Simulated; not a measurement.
# ScAl2As3: from a guess to a relaxed structure

Where does this trial cell of ScAl2As3 go when cell and atoms are let free?

Method: DFT PBE, scalar-relativistic, plane waves, PAW.

## 1. Starting point

The structure is hexagonal, space group P-6m2 (No. 187). Conventional cell: a = 4.098 Å, b = 4.098 Å, c = 8.825 Å, α = 90.00°, β = 90.00°, γ = 120.00°. Sc (site symmetry -6m2) is surrounded by 3 As at 2.37 Å. Al (site symmetry 3m) has 9 As at 3.19 to 3.28 Å and 3 Sc at 3.19 Å as nearest neighbours. Around As (site symmetry -6m2) lie 3 As at 2.37 Å and 6 Al at 3.28 Å. As (site symmetry -6m2) is surrounded by 3 Sc at 2.37 Å and 6 Al at 3.19 Å.

Coordinates:

```xyz
6
Lattice="4.0984 0.0000 0.0000 -2.0492 3.5493 0.0000 0.0000 0.0000 8.8248" Properties=species:S:1:pos:R:3 pbc="T T T"
Sc    0.0000    0.0000    0.0000
Al    0.0000    2.3662    2.1382
Al    0.0000    2.3662    6.6867
As    0.0000    0.0000    4.4124
As    2.0492    1.1831    0.0000
As    2.0492    1.1831    4.4124
```

The cell is invented: species swapped into a database cell of Eu2CuSi3 (P-6m2, No. 187), with Al on the Eu sites, As on the Si sites and Sc on the Cu sites. Its size is a rough estimate.

## 2. A first look at the guess

Input file input.yaml:

```yaml
crystal:
  lattice:
    - [4.09835933, 0.0, 0.0]
    - [-2.04917967, 3.5492833, 0.0]
    - [0.0, 0.0, 8.82482548]
  atoms:
    - { symbol: Sc, position: [0.0, 0.0, 0.0] }
    - { symbol: Al, position: [0.33333333, 0.66666667, 0.24228901] }
    - { symbol: Al, position: [0.33333333, 0.66666667, 0.75771099] }
    - { symbol: As, position: [0.0, 0.0, 0.5] }
    - { symbol: As, position: [0.66666667, 0.33333333, 0.0] }
    - { symbol: As, position: [0.66666667, 0.33333333, 0.5] }
basis:
  ecutwfc: 420
kpoints:
  mp_grid: { grid: [6, 6, 2] }
hamiltonian:
  xc: pbe
scf:
  occupations: { method: gaussian, width: 0.1 }
  lower_state_search: "off"
output:
  forces: true
  stress: true
  eigenvalues: true
```

On the command line:

```console
$ dft run input.yaml --threads 1 --pin off --max-ram 2560MiB --backend cpu --events-out ev --progress --plain --runs-dir out
```

Log, shortened:

```text
[...]
SCF converged after 8 iterations
Free energy (F): -17776.563917 eV
[...]
E sigma→0 (E₀):  -17776.552262 eV
Entropy (-TS):   -0.023310 eV (-3.885 meV/atom)
Fermi energy:    9.108667 eV
[...]
--- Forces (eV/Å), atoms counted from 1 ---
  atom   1  Sc     0.00000000     0.00000000    -0.00000000
  atom   2  Al    -0.00000000    -0.00000000     0.39268666
  atom   3  Al    -0.00000000    -0.00000000    -0.39268666
  atom   4  As    -0.00000000     0.00000000     0.00000000
  atom   5  As    -0.00000000    -0.00000000     0.00000000
  atom   6  As     0.00000000     0.00000000    -0.00000000
[...]
--- Stress (GPa, compression-positive) ---
       18.832267      -0.000000       0.000000
       -0.000000      18.832267      -0.000000
        0.000000      -0.000000      -2.333114
  P = ⅓ Tr σ = 11.7771 GPa (117.771 kbar)
--- Band table (eV; the first three rows and the last of 14) ---
[...]
```

Wall time 5.3 s (1 thread of Arm Neoverse V2, shared host); peak memory 0.36 GiB.

Read-out: pressure 11.8 GPa, largest force 0.39 eV/Å, gap on this mesh none (metal). A cheap, loose relaxation comes first.

(Continued in part 2 of 4.)
